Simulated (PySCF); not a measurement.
# H2Se2: levels of theory compared

Aim: a comparison of 3 runs (UPBE0/STO-3G, r2SCAN/STO-3G, CISD/STO-3G) of H2Se2. 

Program for the calculation: PySCF 2.14.0.

12 further runs of the same task are left out: 4 that didn't finish, 8 set aside as unsound or not needed.

### 1 The system as given

The species is H2Se2 (4 atoms), meant as a singlet with charge 0. One bond was lengthened or shortened from a relaxed shape.

Bond lengths: Se1–Se2 2.733 Å, Se1–H3 1.458 Å, Se2–H4 1.458 Å. Angles: Se1–Se2–H4 97.5°, Se2–Se1–H3 97.5°.

### 2 The energy at UPBE0/STO-3G (run 1)

calc.py reads:

```python
from pyscf import gto, dft

mol = gto.Mole()
mol.atom = 'Se -1.413714 -0.318356 -0.831876; Se 1.180770 -0.391040 0.023760; H -1.540524 1.130154 -0.933196; H 0.908650 -0.396530 1.456110'
mol.basis = 'sto-3g'
mol.charge = 0
mol.verbose = 3
mol.max_memory = 1860
mol.spin = 0
mol.build()

mf = dft.UKS(mol, xc='pbe0')
mf.grids.level = 5
mf.conv_tol = 1e-10
mf.kernel()
if not mf.converged:
    mf = mf.newton().run(mf.mo_coeff, mf.mo_occ)
for _ in range(3):
    mo, _, stable, _ = mf.stability(return_status=True)
    if stable:
        break
    mf.kernel(mf.make_rdm1(mo, mf.mo_occ))

e_final = mf.e_tot
print('Final energy', e_final)
```

On the command line:

```bash
OMP_NUM_THREADS=1 python calc.py
```

Output:

```text
converged SCF energy = -4750.48527918607  <S^2> = 3.5610981e-10  2S+1 = 1
<class 'pyscf.dft.uks.UKS'> wavefunction is stable in the internal stability analysis
Final energy -4750.485279186072
```

Run time: 17 s. Hardware: 1 thread of Intel Xeon 6975P-C (Granite Rapids), shared host; peak memory 0.36 GiB.

### 3 The energy at r2SCAN/STO-3G (run 2)

input.py reads:

```python
from pyscf import gto, dft

mol = gto.M(
    atom='''
Se    -2.671532    -0.601606    -1.572018
Se     2.231332    -0.738959     0.044900
H     -2.911168     2.135682    -1.763485
H      1.717100    -0.749333     2.751649
''',
    basis='sto-3g',
    unit='bohr',
    max_memory=1860,
    verbose=3,
)

mf = dft.RKS(mol, xc='r2scan')
mf.conv_tol = 1e-10
mf.grids.level = 5
mf.kernel()
if not mf.converged:
    mf = mf.newton().run(mf.mo_coeff, mf.mo_occ)

etot = mf.e_tot
print(f'total energy: {etot:.8f} hartree')
```

On the command line:

```bash
OMP_NUM_THREADS=1 python input.py
```

Output:

```text
converged SCF energy = -4751.08357626174
total energy: -4751.08357626 hartree
```

Wall time 5.7 s (1 thread of Intel Xeon 6975P-C (Granite Rapids), shared host); peak memory 0.28 GiB.

### 4 A single-point energy at CISD/STO-3G (run 3)

job.py reads:

```python
from pyscf import gto, scf, ci

molecule = gto.M(
    atom='Se -1.413714 -0.318356 -0.831876; Se 1.180770 -0.391040 0.023760; H -1.540524 1.130154 -0.933196; H 0.908650 -0.396530 1.456110',
    verbose=4,
    max_memory=1860,
    basis='sto-3g',
)

calc0 = scf.RHF(molecule)
calc0.conv_tol = 1e-10
calc0.kernel()
if not calc0.converged:
    calc0 = calc0.newton().run(calc0.mo_coeff, calc0.mo_occ)

cisd = ci.CISD(calc0, frozen=18)
cisd.kernel()
energy = cisd.e_tot
print('E = %.10f Eh' % energy)
```

On the command line:

```bash
OMP_NUM_THREADS=1 python job.py
```

Output:

```text
PySCF version 2.14.0

[... 56 lines left out ...]
converged SCF energy = -4748.23018227271
[... 1 line left out ...]
******** <class 'pyscf.ci.cisd.RCISD'> ********
CISD nocc = 17, nmo = 20
frozen orbitals 18
max_cycle = 50
direct = 0
conv_tol = 1e-09
max_cycle = 50
max_space = 12
lindep = 0
nroots = 1
Init t2, MP2 energy = -0.0501839896872777
RCISD converged
E(RCISD) = -4748.303694157681  E_corr = -0.07351188497550783
E = -4748.3036941577 Eh
```

Wall time 0.52 s (1 thread of Intel Xeon 6975P-C (Granite Rapids), shared host); peak memory 0.11 GiB.

### 5 All runs side by side

```csv
run,level,follow instability,integration grid,energy (Eh),dipole moment (D) of the reference,HOMO energy (eV),LUMO energy (eV),wall time
1,UPBE0/STO-3G,yes,5,-4750.485279,1.63,-4.55,-0.35,17 s
2,r2SCAN/STO-3G,–,5,-4751.083576,1.61,-3.49,-1.18,5.7 s
3,CISD/STO-3G,–,–,-4748.303694,1.63,-7.63,3.34,0.52 s
```

### 6 Summary of results

| quantity | value |
| --- | --- |
| run 3: total energy | -4748.30369 Eh |
| run 3: dipole moment (Hartree–Fock density) | 1.63 D |
| run 3: HOMO energy (Hartree–Fock orbitals) | -7.63 eV |
| run 3: LUMO energy (Hartree–Fock orbitals) | 3.34 eV |
| run 3: HOMO–LUMO gap (Hartree–Fock orbitals) | 10.96 eV |
| run 3: correlation energy (18 core orbitals frozen) | -73.5 mEh |

**Reading.** Totals of different functionals can't be ranked against each other. In runs 1, 2, 3 the basis is minimal, so the values are rough. All runs together took 23 s, the longest 17 s.
